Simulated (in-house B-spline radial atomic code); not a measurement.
# Fl⁶²⁺: excited configurations

Wanted: excitation energies of Fl⁶²⁺ as differences of total energies (ΔSCF).

Program: in-house B-spline radial atomic code version 1. Level of theory: Dirac-Hartree-Fock, average of configuration, Fermi nucleus, basis-set limit. These are calculated values, not measurements, unless marked.

### 1 The atom as given

* element: flerovium (Z = 114)
* charge: +62
* electrons: 52
* configuration: [Kr] 4d10 4f6
* Hamiltonian: Dirac-Coulomb
* nucleus: Fermi, rms radius 6.104 fm

Outer shells as boxes (Hund's rule):

[Kr] 4d10 4f6
```
[Kr] core
4d [↑↓][↑↓][↑↓][↑↓][↑↓]
4f [↑ ][↑ ][↑ ][↑ ][↑ ][↑ ][  ]
```

The boxes draw the filling by Hund's rule, which heavy ions in jj coupling don't follow; these runs average over all states of the configuration.

The configuration is taken from the isoelectronic series, and need not be the lowest at this charge.

Settings of the run:

```ini
Z = 114
electrons = 52.0
configuration = [Kr] 4d10 4f6
hamiltonian = dirac
method = hf
spin_polarised = False
nucleus = fermi
rms_radius = 6.103572572549927
mass_number = 290
atomic_mass = 290.191875
speed_of_light = 137.035999084
```

The reference is known from an earlier run: -46824.380011 hartree in all. Up to eight levels, counted from the top:

| orbital | occupation | energy (eV) | <r> (bohr) |
| --- | --- | --- | --- |
| 3d5/2 | 6 | -9748.31 | 0.1074 |
| 4s1/2 | 2 | -6267.30 | 0.2148 |
| 4p1/2 | 2 | -6018.02 | 0.2095 |
| 4p3/2 | 4 | -5077.35 | 0.2467 |
| 4d3/2 | 4 | -4693.51 | 0.2355 |
| 4d5/2 | 6 | -4536.45 | 0.2450 |
| 4f5/2 | 2.57143 | -4089.11 | 0.2199 |
| 4f7/2 | 3.42857 | -4040.26 | 0.2242 |

### 2 Run with [Kr] 4d9 4f6 7f1

The settings differ from step 1 so:

```diff
@@ -2,3 +2,3 @@
 electrons = 52.0
-configuration = [Kr] 4d10 4f6
+configuration = [Kr] 4d9 4f6 7f1
 hamiltonian = dirac
```

From the run's result record (rounded, not every field):

```text
status: converged
iterations: 8
energy [hartree]: {"total": -46699.5731438, "kinetic": 69176.8668339, "nuclear": -124656.917002, "coulomb": 9328.43187119, "exact_exchange": -547.954846485}
breit [hartree]: {"gaunt": 92.38729, "retardation": -9.131596, "frequency_dependence": -2.748599}
qed [hartree]: {"uehling": -35.36527, "wichmann_kroll": 2.254776}
recoil [hartree]: 0.04299513
orbitals [hartree, bohr; first row names the columns]:
  - ["name", "occ", "eps", "<r>"]
  - ["1s1/2", 2.0, -7549.2548, 0.0094842]
  - ["2s1/2", 2.0, -1654.4149, 0.03884]
  - ["2p1/2", 2.0, -1615.6508, 0.029962]
  - ["2p3/2", 4.0, -1173.47, 0.043674]
  - ["3s1/2", 2.0, -536.52914, 0.10279]
  - ["3p1/2", 2.0, -517.76404, 0.094809]
  - ["3p3/2", 4.0, -408.31023, 0.11851]
  - ["3d3/2", 4.0, -379.40582, 0.10103]
  - ["3d5/2", 6.0, -361.14245, 0.1074]
  - ["4s1/2", 2.0, -232.56504, 0.21436]
  - ["4p1/2", 2.0, -223.39106, 0.20903]
  - ["4p3/2", 4.0, -188.61638, 0.24593]
  - ["4d3/2", 3.6, -174.69244, 0.23449]
  - ["4d5/2", 5.4, -168.8753, 0.2439]
  - ["4f5/2", 2.5714, -152.52779, 0.21884]
  - ["4f7/2", 3.4286, -150.71456, 0.22306]
  - ["7f5/2", 0.42857, -44.266643, 0.97239]
  - ["7f7/2", 0.57143, -44.014599, 0.97871]
sum_r [bohr^k]: {"-1": 1094.554, "1": 8.544207, "2": 2.73941}
energy_minus_base [hartree]: 124.806868
```

It took 1.5 s on 1 thread, shared host.

energy_minus_base is the energy less that of the reference run.

Radial density 4πr²n(r) and radial functions P(r) = rR(r):

| r (bohr) | 4πr²n | 4d5/2 | 4f7/2 | 7f7/2 |
| --- | --- | --- | --- | --- |
| 0.00116 | 95.01 | 0.0002 | 0.0000 | 0.0000 |
| 0.00177 | 134.4 | 0.0005 | 0.0000 | 0.0000 |
| 0.00270 | 175.9 | 0.0017 | 0.0000 | 0.0000 |
| 0.00411 | 206.0 | 0.0053 | 0.0000 | 0.0000 |
| 0.00625 | 209.1 | 0.0163 | 0.0002 | 0.0001 |
| 0.00952 | 185.9 | 0.0487 | 0.0011 | 0.0006 |
| 0.0145 | 175.3 | 0.1362 | 0.0051 | 0.0027 |
| 0.0221 | 211.4 | 0.3466 | 0.0218 | 0.0114 |
| 0.0336 | 226.7 | 0.7556 | 0.0838 | 0.0434 |
| 0.0512 | 189.5 | 1.2979 | 0.2830 | 0.1430 |
| 0.0779 | 222.7 | 1.4232 | 0.7796 | 0.3698 |
| 0.119 | 173.1 | 0.2357 | 1.6309 | 0.6420 |
| 0.181 | 129.4 | -1.7722 | 2.2749 | 0.4172 |
| 0.275 | 96.42 | -2.1502 | 1.8085 | -0.5738 |
| 0.419 | 10.17 | -0.7780 | 0.6262 | -0.2743 |
| 0.637 | 0.8645 | -0.0654 | 0.0617 | 0.8992 |
| 0.970 | 1.328 | -0.0007 | 0.0007 | -1.1414 |
| 1.48 | 0.3045 | 0.0000 | -0.0001 | -0.5587 |
| 2.25 | 0.0001204 | 0.0000 | 0.0000 | -0.0113 |
| 3.43 | 1.831e-11 | 0.0000 | 0.0000 | 0.0000 |

Clear maxima of the radial density (full grid of the record): 0.0051, 0.027, 0.078, 1.2 bohr.

X-ray form factor of the spherical density:

| sinθ/λ (1/Å) | f (electrons) |
| --- | --- |
| 0 | 52.000 |
| 0.1 | 51.801 |
| 0.2 | 51.233 |
| 0.3 | 50.375 |
| 0.4 | 49.318 |
| 0.6 | 46.859 |
| 0.8 | 44.026 |
| 1 | 40.762 |
| 1.4 | 33.643 |
| 1.8 | 27.230 |
| 2.5 | 19.342 |
| 4 | 12.557 |
| 6 | 7.679 |

### 3 Configuration [Kr] 4d9 4f6 8p1

The settings differ from step 2 so:

```diff
@@ -2,3 +2,3 @@
 electrons = 52.0
-configuration = [Kr] 4d9 4f6 7f1
+configuration = [Kr] 4d9 4f6 8p1
 hamiltonian = dirac
```

From the record:

```text
status: converged
iterations: 8
energy [hartree]: {"total": -46693.2525107, "kinetic": 69175.08471, "nuclear": -124634.820605, "coulomb": 9314.37995508, "exact_exchange": -547.896570749}
breit [hartree]: {"gaunt": 92.41109, "retardation": -9.134108, "frequency_dependence": -2.750696}
qed [hartree]: {"uehling": -35.36704, "wichmann_kroll": 2.254918}
recoil [hartree]: 0.04298849
orbitals [hartree, bohr; first row names the columns]:
  - ["name", "occ", "eps", "<r>"]
  - ["1s1/2", 2.0, -7549.4716, 0.0094842]
  - ["2s1/2", 2.0, -1654.6848, 0.038841]
  - ["2p1/2", 2.0, -1615.9104, 0.029962]
  - ["2p3/2", 4.0, -1173.7473, 0.043675]
  - ["3s1/2", 2.0, -536.82693, 0.10278]
  - ["3p1/2", 2.0, -518.06171, 0.094807]
  - ["3p3/2", 4.0, -408.605, 0.1185]
  - ["3d3/2", 4.0, -379.70044, 0.10103]
  - ["3d5/2", 6.0, -361.43727, 0.10739]
  - ["4s1/2", 2.0, -232.83586, 0.21434]
  - ["4p1/2", 2.0, -223.66352, 0.209]
  - ["4p3/2", 4.0, -188.87729, 0.24589]
  - ["4d3/2", 3.6, -174.95418, 0.23445]
  - ["4d5/2", 5.4, -169.13464, 0.24385]
  - ["4f5/2", 2.5714, -152.79554, 0.2188]
  - ["4f7/2", 3.4286, -150.98107, 0.22301]
  - ["8p1/2", 0.33333, -39.569279, 1.1807]
  - ["8p3/2", 0.66667, -36.917427, 1.2665]
sum_r [bohr^k]: {"-1": 1094.36, "1": 8.80512, "2": 3.374025}
energy_minus_base [hartree]: 131.127501
```

Run time: 1.3 s. Hardware: 1 thread, shared host.

### 4 Run with [Kr] 4d10 4f5 6g1

The settings differ from step 3 so:

```diff
@@ -2,3 +2,3 @@
 electrons = 52.0
-configuration = [Kr] 4d9 4f6 8p1
+configuration = [Kr] 4d10 4f5 6g1
 hamiltonian = dirac
```

From the record:

```text
status: converged
iterations: 8
energy [hartree]: {"total": -46732.5381309, "kinetic": 69216.6761726, "nuclear": -124749.51202, "coulomb": 9351.31872807, "exact_exchange": -551.021011925}
breit [hartree]: {"gaunt": 92.51945, "retardation": -9.148917, "frequency_dependence": -2.750834}
qed [hartree]: {"uehling": -35.36372, "wichmann_kroll": 2.254682}
recoil [hartree]: 0.04308118
orbitals [hartree, bohr; first row names the columns]:
  - ["name", "occ", "eps", "<r>"]
  - ["1s1/2", 2.0, -7548.4323, 0.0094842]
  - ["2s1/2", 2.0, -1653.7425, 0.038845]
  - ["2p1/2", 2.0, -1614.9267, 0.029965]
  - ["2p3/2", 4.0, -1172.8469, 0.043682]
  - ["3s1/2", 2.0, -536.24139, 0.1028]
  - ["3p1/2", 2.0, -517.44393, 0.094824]
  - ["3p3/2", 4.0, -408.02744, 0.11852]
  - ["3d3/2", 4.0, -379.09015, 0.10094]
  - ["3d5/2", 6.0, -360.84565, 0.10728]
  - ["4s1/2", 2.0, -232.29649, 0.21432]
  - ["4p1/2", 2.0, -223.15571, 0.20898]
  - ["4p3/2", 4.0, -188.3468, 0.24584]
  - ["4d3/2", 4.0, -174.28599, 0.23454]
  - ["4d5/2", 6.0, -168.4599, 0.24397]
  - ["4f5/2", 2.1429, -152.28886, 0.2187]
  - ["4f7/2", 2.8571, -150.46934, 0.22292]
  - ["6g7/2", 0.44444, -57.378897, 0.65826]
  - ["6g9/2", 0.55556, -57.226795, 0.661]
sum_r [bohr^k]: {"-1": 1095.366, "1": 8.245332, "2": 2.165644}
energy_minus_base [hartree]: 91.8418805
```

Wall time 1.3 s (1 thread, shared host).

### 5 Run with [Kr] 4d9 4f6 5d1

The settings differ from step 4 so:

```diff
@@ -2,3 +2,3 @@
 electrons = 52.0
-configuration = [Kr] 4d10 4f5 6g1
+configuration = [Kr] 4d9 4f6 5d1
 hamiltonian = dirac
```

From the record:

```text
status: converged
iterations: 8
energy [hartree]: {"total": -46754.2230063, "kinetic": 69233.9296926, "nuclear": -124834.496088, "coulomb": 9395.04120946, "exact_exchange": -548.697820792}
breit [hartree]: {"gaunt": 92.46817, "retardation": -9.145445, "frequency_dependence": -2.748926}
qed [hartree]: {"uehling": -35.36366, "wichmann_kroll": 2.254675}
recoil [hartree]: 0.0430194
orbitals [hartree, bohr; first row names the columns]:
  - ["name", "occ", "eps", "<r>"]
  - ["1s1/2", 2.0, -7547.684, 0.0094842]
  - ["2s1/2", 2.0, -1652.89, 0.038842]
  - ["2p1/2", 2.0, -1614.1087, 0.029963]
  - ["2p3/2", 4.0, -1171.9624, 0.043677]
  - ["3s1/2", 2.0, -535.17573, 0.1028]
  - ["3p1/2", 2.0, -516.39322, 0.094826]
  - ["3p3/2", 4.0, -406.98708, 0.11854]
  - ["3d3/2", 4.0, -378.04962, 0.10106]
  - ["3d5/2", 6.0, -359.80032, 0.10742]
  - ["4s1/2", 2.0, -231.39387, 0.21446]
  - ["4p1/2", 2.0, -222.21606, 0.20913]
  - ["4p3/2", 4.0, -187.4852, 0.24613]
  - ["4d3/2", 3.6, -173.55725, 0.23469]
  - ["4d5/2", 5.4, -167.75258, 0.24413]
  - ["4f5/2", 2.5714, -151.36066, 0.21912]
  - ["4f7/2", 3.4286, -149.55302, 0.22334]
  - ["5d3/2", 0.4, -100.21786, 0.42952]
  - ["5d5/2", 0.6, -97.823296, 0.44112]
sum_r [bohr^k]: {"-1": 1096.112, "1": 8.010028, "2": 1.880595}
energy_minus_base [hartree]: 70.1570051
```

Run time: 1 s. Hardware: 1 thread, shared host.

### 6 [Kr] 4d9 4f6 6d1

The settings differ from step 5 so:

```diff
@@ -2,3 +2,3 @@
 electrons = 52.0
-configuration = [Kr] 4d9 4f6 5d1
+configuration = [Kr] 4d9 4f6 6d1
 hamiltonian = dirac
```

From the record:

```text
status: converged
iterations: 8
energy [hartree]: {"total": -46721.1502977, "kinetic": 69199.9714679, "nuclear": -124726.744709, "coulomb": 9353.77286976, "exact_exchange": -548.14992611}
breit [hartree]: {"gaunt": 92.42473, "retardation": -9.137854, "frequency_dependence": -2.748909}
qed [hartree]: {"uehling": -35.36464, "wichmann_kroll": 2.254737}
recoil [hartree]: 0.04301029
orbitals [hartree, bohr; first row names the columns]:
  - ["name", "occ", "eps", "<r>"]
  - ["1s1/2", 2.0, -7548.6374, 0.0094842]
  - ["2s1/2", 2.0, -1653.8267, 0.038841]
  - ["2p1/2", 2.0, -1615.0521, 0.029962]
  - ["2p3/2", 4.0, -1172.8912, 0.043676]
  - ["3s1/2", 2.0, -536.02403, 0.10279]
  - ["3p1/2", 2.0, -517.25099, 0.094815]
  - ["3p3/2", 4.0, -407.81568, 0.11852]
  - ["3d3/2", 4.0, -378.89793, 0.10104]
  - ["3d5/2", 6.0, -360.6406, 0.10741]
  - ["4s1/2", 2.0, -232.11628, 0.21439]
  - ["4p1/2", 2.0, -222.94123, 0.20905]
  - ["4p3/2", 4.0, -188.17728, 0.24599]
  - ["4d3/2", 3.6, -174.25305, 0.23454]
  - ["4d5/2", 5.4, -168.43934, 0.24395]
  - ["4f5/2", 2.5714, -152.08079, 0.21892]
  - ["4f7/2", 3.4286, -150.26911, 0.22314]
  - ["6d3/2", 0.4, -66.469209, 0.66752]
  - ["6d5/2", 0.6, -65.189114, 0.68151]
sum_r [bohr^k]: {"-1": 1095.167, "1": 8.245526, "2": 2.177436}
energy_minus_base [hartree]: 103.229714
```

It took 1 s on 1 thread, shared host.

### 7 The excitation energies

| net move | configuration | energy above the reference (eV) | largest <r> (bohr) |
| --- | --- | --- | --- |
| 4d → 5d | [Kr] 4d9 4f6 5d1 | 1909.07 | 0.441 |
| 4f → 6g | [Kr] 4d10 4f5 6g1 | 2499.14 | 0.661 |
| 4d → 6d | [Kr] 4d9 4f6 6d1 | 2809.02 | 0.682 |
| 4d → 7f | [Kr] 4d9 4f6 7f1 | 3396.17 | 0.979 |
| 4d → 8p | [Kr] 4d9 4f6 8p1 | 3568.16 | 1.27 |

Quantum defects of the promoted electron, δ = n − ζ/√(−2ε) with ζ = 63 and ε its orbital energy in hartree:

| promotion | δ |
| --- | --- |
| 4d → 5d | 0.518 |
| 4f → 6g | 0.115 |
| 4d → 6d | 0.504 |
| 4d → 7f | 0.294 |
| 4d → 8p | 0.754 |

The energies run from 1909.07 eV (4d → 5d) to 3568.16 eV (4d → 8p). Two partly filled shells share a symmetry and can mix in the average, which may lower the energy, for: 4d → 5d; 4d → 6d; 4d → 7f. These are averages over configurations, without correlation, not spectroscopic levels.
